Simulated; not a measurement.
Born–Oppenheimer molecular dynamics of a periodic cell of 16 atoms, AlN (surface AlN(001)). It starts from a relaxed structure.

Method: DFT PBE, scalar-relativistic, plane waves, PAW. Settings: accuracy low, cutoff 420 eV, k mesh 2x2x1, fermi-dirac smearing 0.02 eV, no spin polarisation.

```yaml
ensemble: NVT, Nosé–Hoover chain
time_step: 1 fs
steps_asked: 200
set_temperature: 500 K
thermostat: time constant 50 fs, chain length 3
atoms_held: 1, 5, 9, 13
seed: 698130
```

Frames 10 fs apart, positions in Å.

Velocities at 40.0 fs (Å/ps):

```
Al 0.00 0.00 0.00
Al 2.73 4.10 -1.05
N 0.04 2.45 3.09
N 1.34 23.15 1.93
Al 0.00 0.00 0.00
Al 2.00 3.49 -0.37
N 0.42 0.16 2.40
N 0.38 8.74 0.64
Al 0.00 0.00 0.00
Al -2.30 -1.54 0.39
N -2.38 -0.53 -1.35
N -8.89 -6.38 -1.80
Al 0.00 0.00 0.00
Al -2.01 -1.33 0.58
N 1.06 4.81 1.57
N 1.41 -24.17 -0.75
```

```xyz
16
Lattice="6.2220 0.0000 0.0000 -3.1110 5.3884 0.0000 0.0000 0.0000 16.4055" Properties=species:S:1:pos:R:3 time_fs=40.0 energy_less_start_eV=-0.165 T=698
Al 0.000 1.796 1.000
Al 1.566 1.071 3.718
N -0.056 1.816 2.943
N 1.471 1.282 5.567
Al -1.556 4.490 1.000
Al -0.057 3.648 3.510
N -1.583 4.539 2.849
N -0.075 3.826 5.352
Al 3.111 1.796 1.000
Al 4.650 0.892 3.479
N 3.117 1.844 2.874
N 4.596 0.729 5.238
Al 1.556 4.490 1.000
Al 3.131 3.629 3.524
N 1.653 4.593 2.857
N 3.182 3.163 5.431
16
Lattice="6.2220 0.0000 0.0000 -3.1110 5.3884 0.0000 0.0000 0.0000 16.4055" Properties=species:S:1:pos:R:3 time_fs=50.0 energy_less_start_eV=-2.311 T=2096
Al 0.000 1.796 1.000
Al 1.591 1.097 3.692
N -0.025 1.861 2.947
N 1.528 1.587 5.582
Al -1.556 4.490 1.000
Al -0.022 3.684 3.504
N -1.576 4.571 2.904
N -0.044 3.931 5.374
Al 3.111 1.796 1.000
Al 4.620 0.904 3.468
N 3.082 1.832 2.838
N 4.461 0.655 5.300
Al 1.556 4.490 1.000
Al 3.113 3.608 3.542
N 1.630 4.566 2.856
N 3.168 2.854 5.415
16
Lattice="6.2220 0.0000 0.0000 -3.1110 5.3884 0.0000 0.0000 0.0000 16.4055" Properties=species:S:1:pos:R:3 time_fs=60.0 energy_less_start_eV=-8.244 T=4954
Al 0.000 1.796 1.000
Al 1.597 1.094 3.659
N 0.012 1.906 2.926
N 1.758 2.066 5.534
Al -1.556 4.490 1.000
Al 0.029 3.721 3.511
N -1.584 4.636 3.007
N 0.053 4.091 5.401
Al 3.111 1.796 1.000
Al 4.596 0.944 3.462
N 3.065 1.824 2.788
N 4.239 0.564 5.407
Al 1.556 4.490 1.000
Al 3.104 3.577 3.573
N 1.577 4.459 2.851
N 3.002 2.372 5.396
16
Lattice="6.2220 0.0000 0.0000 -3.1110 5.3884 0.0000 0.0000 0.0000 16.4055" Properties=species:S:1:pos:R:3 time_fs=70.0 energy_less_start_eV=-9.851 T=4002
Al 0.000 1.796 1.000
Al 1.571 1.056 3.609
N 0.010 1.913 2.969
N 1.802 2.554 5.472
Al -1.556 4.490 1.000
Al 0.053 3.752 3.552
N -1.618 4.664 3.126
N 0.230 4.381 5.403
Al 3.111 1.796 1.000
Al 4.598 0.946 3.490
N 3.082 1.850 2.843
N 3.964 0.359 5.422
Al 1.556 4.490 1.000
Al 3.108 3.571 3.567
N 1.590 4.417 2.879
N 3.006 1.893 5.382
16
Lattice="6.2220 0.0000 0.0000 -3.1110 5.3884 0.0000 0.0000 0.0000 16.4055" Properties=species:S:1:pos:R:3 time_fs=80.0 energy_less_start_eV=-9.620 T=2769
Al 0.000 1.796 1.000
Al 1.537 1.043 3.556
N -0.045 1.895 3.071
N 1.786 2.764 5.378
Al -1.556 4.490 1.000
Al 0.047 3.752 3.615
N -1.627 4.612 3.242
N 0.333 4.501 5.409
Al 3.111 1.796 1.000
Al 4.619 0.928 3.529
N 3.121 1.862 2.903
N 3.789 0.267 5.383
Al 1.556 4.490 1.000
Al 3.104 3.573 3.550
N 1.637 4.500 2.922
N 3.081 1.736 5.387
16
Lattice="6.2220 0.0000 0.0000 -3.1110 5.3884 0.0000 0.0000 0.0000 16.4055" Properties=species:S:1:pos:R:3 time_fs=90.0 energy_less_start_eV=-8.716 T=1454
Al 0.000 1.796 1.000
Al 1.522 1.071 3.531
N -0.105 1.887 3.155
N 1.963 2.723 5.205
Al -1.556 4.490 1.000
Al 0.044 3.715 3.674
N -1.586 4.546 3.321
N 0.215 4.174 5.459
Al 3.111 1.796 1.000
Al 4.635 0.921 3.568
N 3.150 1.825 2.858
N 3.819 0.614 5.335
Al 1.556 4.490 1.000
Al 3.070 3.562 3.576
N 1.631 4.623 2.941
N 3.030 1.809 5.420
16
Lattice="6.2220 0.0000 0.0000 -3.1110 5.3884 0.0000 0.0000 0.0000 16.4055" Properties=species:S:1:pos:R:3 time_fs=100.0 energy_less_start_eV=-8.923 T=973
Al 0.000 1.796 1.000
Al 1.522 1.077 3.507
N -0.090 1.897 3.187
N 2.247 2.546 5.054
Al -1.556 4.490 1.000
Al 0.049 3.689 3.727
N -1.581 4.544 3.334
N 0.133 4.024 5.555
Al 3.111 1.796 1.000
Al 4.628 0.927 3.602
N 3.136 1.798 2.809
N 3.678 0.942 5.337
Al 1.556 4.490 1.000
Al 3.029 3.565 3.599
N 1.601 4.624 2.930
N 3.059 1.831 5.435
16
Lattice="6.2220 0.0000 0.0000 -3.1110 5.3884 0.0000 0.0000 0.0000 16.4055" Properties=species:S:1:pos:R:3 time_fs=110.0 energy_less_start_eV=-9.665 T=1108
Al 0.000 1.796 1.000
Al 1.524 1.043 3.466
N -0.043 1.895 3.170
N 2.252 2.632 4.901
Al -1.556 4.490 1.000
Al 0.043 3.689 3.789
N -1.626 4.586 3.295
N 0.056 3.896 5.644
Al 3.111 1.796 1.000
Al 4.614 0.933 3.605
N 3.115 1.802 2.846
N 3.865 0.894 5.388
Al 1.556 4.490 1.000
Al 3.010 3.604 3.570
N 1.561 4.534 2.945
N 3.070 1.906 5.552
16
Lattice="6.2220 0.0000 0.0000 -3.1110 5.3884 0.0000 0.0000 0.0000 16.4055" Properties=species:S:1:pos:R:3 time_fs=120.0 energy_less_start_eV=-9.326 T=676
Al 0.000 1.796 1.000
Al 1.534 1.003 3.432
N -0.044 1.881 3.110
N 2.204 2.688 4.928
Al -1.556 4.490 1.000
Al 0.017 3.700 3.846
N -1.656 4.601 3.221
N 0.011 3.784 5.709
Al 3.111 1.796 1.000
Al 4.606 0.928 3.577
N 3.124 1.819 2.880
N 3.989 0.919 5.486
Al 1.556 4.490 1.000
Al 3.030 3.659 3.493
N 1.494 4.487 2.967
N 3.145 1.865 5.623
16
Lattice="6.2220 0.0000 0.0000 -3.1110 5.3884 0.0000 0.0000 0.0000 16.4055" Properties=species:S:1:pos:R:3 time_fs=130.0 energy_less_start_eV=-10.210 T=956
Al 0.000 1.796 1.000
Al 1.544 1.002 3.411
N -0.079 1.864 3.035
N 2.332 2.542 5.165
Al -1.556 4.490 1.000
Al -0.030 3.693 3.889
N -1.621 4.572 3.130
N -0.009 3.687 5.744
Al 3.111 1.796 1.000
Al 4.613 0.915 3.534
N 3.149 1.837 2.874
N 3.985 1.080 5.579
Al 1.556 4.490 1.000
Al 3.050 3.680 3.421
N 1.430 4.524 2.978
N 3.128 1.864 5.556
16
Lattice="6.2220 0.0000 0.0000 -3.1110 5.3884 0.0000 0.0000 0.0000 16.4055" Properties=species:S:1:pos:R:3 time_fs=140.0 energy_less_start_eV=-10.120 T=677
Al 0.000 1.796 1.000
Al 1.540 1.024 3.385
N -0.079 1.849 2.986
N 2.223 2.623 5.321
Al -1.556 4.490 1.000
Al -0.083 3.664 3.914
N -1.557 4.549 3.046
N -0.043 3.608 5.740
Al 3.111 1.796 1.000
Al 4.628 0.910 3.505
N 3.143 1.861 2.880
N 4.137 1.101 5.657
Al 1.556 4.490 1.000
Al 3.039 3.664 3.372
N 1.429 4.561 3.001
N 3.217 1.786 5.532
16
Lattice="6.2220 0.0000 0.0000 -3.1110 5.3884 0.0000 0.0000 0.0000 16.4055" Properties=species:S:1:pos:R:3 time_fs=150.0 energy_less_start_eV=-9.934 T=451
Al 0.000 1.796 1.000
Al 1.530 1.042 3.358
N -0.047 1.848 2.979
N 2.252 2.605 5.426
Al -1.556 4.490 1.000
Al -0.118 3.624 3.905
N -1.540 4.556 2.999
N -0.098 3.546 5.722
Al 3.111 1.796 1.000
Al 4.642 0.926 3.496
N 3.116 1.865 2.895
N 4.276 1.099 5.671
Al 1.556 4.490 1.000
Al 3.019 3.640 3.353
N 1.470 4.538 3.026
N 3.202 1.835 5.541
```

Of the whole run (200 fs, mean temperature of the second half 653 K): The conserved energy wandered by up to 7.4 meV per atom (net -3.3 meV per atom), which is poor conservation. The mean temperature of the second half is 31 % above the set value. A run of 0.2 ps of so small a system gives no equilibrium averages. Limits of this set-up: coarse k mesh, thin slab, slab without dipole correction, low accuracy level.

The run took 17 min on 1 thread of Arm Neoverse V2, with other jobs on the host, peak memory 0.74 GiB.
